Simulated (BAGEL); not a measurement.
# CH4ClFOSi (SMILES C[Si](O)(F)Cl): HF/6-31G(d) (density fitting with cc-pvqz-jkfit, spherical functions)

What is the vertical ionisation energy of CH4ClFOSi at HF/6-31G* (density fitting with cc-pvqz-jkfit, spherical functions)? 

The calculation is run with BAGEL 1.2.2.

5 further runs of the same task are left out: 4 that didn't finish, 1 set aside as unsound or not needed.

## Step 1: The structure to begin with

The species is CH4ClFOSi (9 atoms), meant as a singlet with charge 0. SMILES: `C[Si](O)(F)Cl`. The shape is that of a PBE0-D4/def2-TZVP optimisation. This is one conformer, not always the lowest.

Bond lengths: C1–Si2 1.834 Å, Si2–O3 1.623 Å, Si2–F4 1.591 Å, Si2–Cl5 2.049 Å, C1–H6 1.091 Å, C1–H7 1.091 Å, C1–H8 1.092 Å, O3–H9 0.958 Å. Some angles: C1–Si2–O3 109.4°, C1–Si2–F4 110.3°, C1–Si2–Cl5 112.0°, O3–Si2–F4 109.9°, O3–Si2–Cl5 110.0°, F4–Si2–Cl5 105.2°, Si2–C1–H6 110.4°, Si2–C1–H7 110.5°, Si2–C1–H8 110.0°, Si2–O3–H9 119.2°.

## Step 2: A single-point energy at HF/6-31G(d) (density fitting with cc-pvqz-jkfit, spherical functions)

Input file input.json:

```json
{ "bagel": [

{
  "title": "molecule",
  "basis": "6-31gs.json",
  "df_basis": "cc-pvqz-jkfit",
  "angstrom": "true",
  "geometry": [
    { "atom": "C", "xyz": [   -1.142400,   -0.178600,    0.512200 ] },
    { "atom": "Si", "xyz": [    0.561300,    0.218400,   -0.038000 ] },
    { "atom": "O", "xyz": [    1.048100,   -0.886600,   -1.122500 ] },
    { "atom": "F", "xyz": [    1.553300,    0.230300,    1.206200 ] },
    { "atom": "Cl", "xyz": [    0.689400,    2.097500,   -0.845100 ] },
    { "atom": "H", "xyz": [   -1.833600,   -0.141900,   -0.331500 ] },
    { "atom": "H", "xyz": [   -1.476300,    0.534700,    1.267700 ] },
    { "atom": "H", "xyz": [   -1.171800,   -1.182300,    0.942400 ] },
    { "atom": "H", "xyz": [    1.860700,   -0.738000,   -1.608600 ] }
  ]
},
{
  "title": "hf"
},
{
  "title": "print",
  "file": "orbitals.molden",
  "orbitals": "true"
}

]}
```

The basis set 6-31G* is read from a file made from the Basis Set Exchange's data (not shown).

Launch:

```
$ BAGEL_NUM_THREADS=1 BAGEL input.json > input.out
```

Standard output:

```text
* using 1 threads per process

  ===============================================================
  ===============================================================

  *** Geometry ***

  { "atom" : "C", "xyz" : [     -2.158823,     -0.337505,      0.967918 ] },
  { "atom" : "Si", "xyz" : [      1.060703,      0.412716,     -0.071810 ] },
  { "atom" : "O", "xyz" : [      1.980622,     -1.675431,     -2.121218 ] },
  { "atom" : "F", "xyz" : [      2.935312,      0.435204,      2.279388 ] },
  { "atom" : "Cl", "xyz" : [      1.302777,      3.963701,     -1.597008 ] },
  { "atom" : "H", "xyz" : [     -3.465002,     -0.268152,     -0.626444 ] },
  { "atom" : "H", "xyz" : [     -2.789803,      1.010437,      2.395606 ] },
  { "atom" : "H", "xyz" : [     -2.214381,     -2.234223,      1.780878 ] },
  { "atom" : "H", "xyz" : [      3.516213,     -1.394618,     -3.039813 ] },

  Number of auxiliary basis functions:      818

  Since a DF basis is specified, we compute 2- and 3-index integrals:
    o Being stored without compression. Storage requirement is 0.048 GB

  Number of basis functions:       86
  Number of electrons      :       58

    * METHOD: MOLECULE                             1.09

  *** RHF ***

  === Nuclear Repulsion ===
   314.0420080391

      * DIIS with orbital gradients will be used.

  === RHF iteration (6-31gs.json) ===
      0       -962.82442544          0.02079005           0.21
      1       -962.99908601          0.01236491           0.20
      2       -963.07824086          0.00125073           0.20
      3       -963.07943102          0.00033860           0.21
      4       -963.07952815          0.00006044           0.21
      5       -963.07953195          0.00001666           0.20
      6       -963.07953224          0.00000808           0.20
      7       -963.07953230          0.00000156           0.20
      8       -963.07953230          0.00000058           0.20
      9       -963.07953231          0.00000021           0.20
     10       -963.07953231          0.00000008           0.21
     11       -963.07953231          0.00000002           0.19
     12       -963.07953231          0.00000001           0.19
    * SCF iteration converged.

    * Permanent dipole moment:
           (    0.182873,     0.403933,     0.208320) a.u.

    * METHOD: HF                                   3.08

    * METHOD: PRINT                                0.02

  ===============================================================
```

Wall time 4.5 s (1 thread of Intel Xeon Platinum 8259CL at 2.50GHz (Skylake/Cascade Lake), shared host); peak memory 0.19 GiB.

## Step 3: The doublet cation, same level

Input file input.json:

```json
{ "bagel" : [

{
  "title" : "molecule",
  "basis" : "6-31gs.json",
  "df_basis" : "cc-pvqz-jkfit",
  "angstrom" : true,
  "geometry" : [
    { "atom" : "C", "xyz" : [      -1.142400,      -0.178600,       0.512200 ] },
    { "atom" : "Si", "xyz" : [       0.561300,       0.218400,      -0.038000 ] },
    { "atom" : "O", "xyz" : [       1.048100,      -0.886600,      -1.122500 ] },
    { "atom" : "F", "xyz" : [       1.553300,       0.230300,       1.206200 ] },
    { "atom" : "Cl", "xyz" : [       0.689400,       2.097500,      -0.845100 ] },
    { "atom" : "H", "xyz" : [      -1.833600,      -0.141900,      -0.331500 ] },
    { "atom" : "H", "xyz" : [      -1.476300,       0.534700,       1.267700 ] },
    { "atom" : "H", "xyz" : [      -1.171800,      -1.182300,       0.942400 ] },
    { "atom" : "H", "xyz" : [       1.860700,      -0.738000,      -1.608600 ] }
  ]
},

{
  "title" : "rohf",
  "charge" : 1,
  "nopen" : 1
},

{
  "title" : "print",
  "file" : "orbitals.molden",
  "orbitals" : true
}

]}
```

The basis set 6-31G* is read from a file made from the Basis Set Exchange's data (not shown).

Launch:

```
$ BAGEL_NUM_THREADS=1 BAGEL input.json > input.out
```

Standard output:

```text
* using 1 threads per process

  ===============================================================
  ===============================================================

  *** Geometry ***

  { "atom" : "C", "xyz" : [     -2.158823,     -0.337505,      0.967918 ] },
  { "atom" : "Si", "xyz" : [      1.060703,      0.412716,     -0.071810 ] },
  { "atom" : "O", "xyz" : [      1.980622,     -1.675431,     -2.121218 ] },
  { "atom" : "F", "xyz" : [      2.935312,      0.435204,      2.279388 ] },
  { "atom" : "Cl", "xyz" : [      1.302777,      3.963701,     -1.597008 ] },
  { "atom" : "H", "xyz" : [     -3.465002,     -0.268152,     -0.626444 ] },
  { "atom" : "H", "xyz" : [     -2.789803,      1.010437,      2.395606 ] },
  { "atom" : "H", "xyz" : [     -2.214381,     -2.234223,      1.780878 ] },
  { "atom" : "H", "xyz" : [      3.516213,     -1.394618,     -3.039813 ] },

  Number of auxiliary basis functions:      818

  Since a DF basis is specified, we compute 2- and 3-index integrals:
    o Being stored without compression. Storage requirement is 0.048 GB

  Number of basis functions:       86
  Number of electrons      :       58

    * METHOD: MOLECULE                             1.19

  *** Open-shell HF ***

  === Nuclear Repulsion ===
   314.0420080391

      * DIIS with orbital gradients will be used.

  === ROHF iteration (6-31gs.json) ===
      0       -962.37350372          0.04244045           0.45
      1       -962.54255994          0.02768862           0.50
      2       -962.60070435          0.01752574           0.40
      3       -962.64079853          0.00080509           0.40
      4       -962.64097981          0.00027875           0.41
      5       -962.64101490          0.00011210           0.39
      6       -962.64103314          0.00006584           0.39
      7       -962.64104037          0.00004506           0.39
      8       -962.64104390          0.00002214           0.39
      9       -962.64104661          0.00000813           0.42
     10       -962.64104784          0.00000661           0.40
     11       -962.64104773          0.00000660           0.39
     12       -962.64104730          0.00000689           0.39
     13       -962.64104638          0.00000639           0.42
     14       -962.64104601          0.00000590           0.43
     15       -962.64104620          0.00000556           0.40
     16       -962.64104492          0.00000439           0.42
     17       -962.64104351          0.00000246           0.39
     18       -962.64104518          0.00000124           0.40
     19       -962.64104615          0.00000066           0.39
     20       -962.64104665          0.00000044           0.39
     21       -962.64104683          0.00000029           0.39
     22       -962.64104673          0.00000024           0.39
     23       -962.64104673          0.00000021           0.41
     24       -962.64104675          0.00000017           0.45
     25       -962.64104674          0.00000016           0.39
     26       -962.64104675          0.00000018           0.40
     27       -962.64104663          0.00000013           0.40
     28       -962.64104666          0.00000010           0.40
     29       -962.64104670          0.00000006           0.40
     30       -962.64104668          0.00000002           0.40
     31       -962.64104673          0.00000002           0.41
     32       -962.64104672          0.00000001           0.40
    * SCF iteration converged.

    * S^2 (ROHF) is 0.7500

    * Permanent dipole moment:
           (    1.440674,     0.254485,     0.046995) a.u.

    * METHOD: ROHF                                13.86

    * METHOD: PRINT                                0.02

  ===============================================================
```

Wall time 16 s (1 thread of Intel Xeon Platinum 8259CL at 2.50GHz (Skylake/Cascade Lake), shared host); peak memory 0.19 GiB.

## Step 4: Summary of results

At HF/6-31G* (density fitting with cc-pvqz-jkfit, spherical functions):

| quantity | value |
| --- | --- |
| singlet CH4ClFOSi: total energy | -963.07953 Eh |
| singlet CH4ClFOSi: dipole moment | 1.25 D |
| singlet CH4ClFOSi: HOMO energy | -12.67 eV |
| singlet CH4ClFOSi: LUMO energy | 4.87 eV |
| singlet CH4ClFOSi: HOMO–LUMO gap | 17.54 eV |
| doublet cation: total energy | -962.64105 Eh |
| doublet cation: ⟨S²⟩ | 0.750 |
| vertical ionisation energy (to the doublet cation) | 11.932 eV |

The vertical ionisation energy comes to 11.93 eV (1151 kJ/mol). −ε(HOMO) before ionisation, 12.67 eV, is 0.74 eV above this ionisation energy.
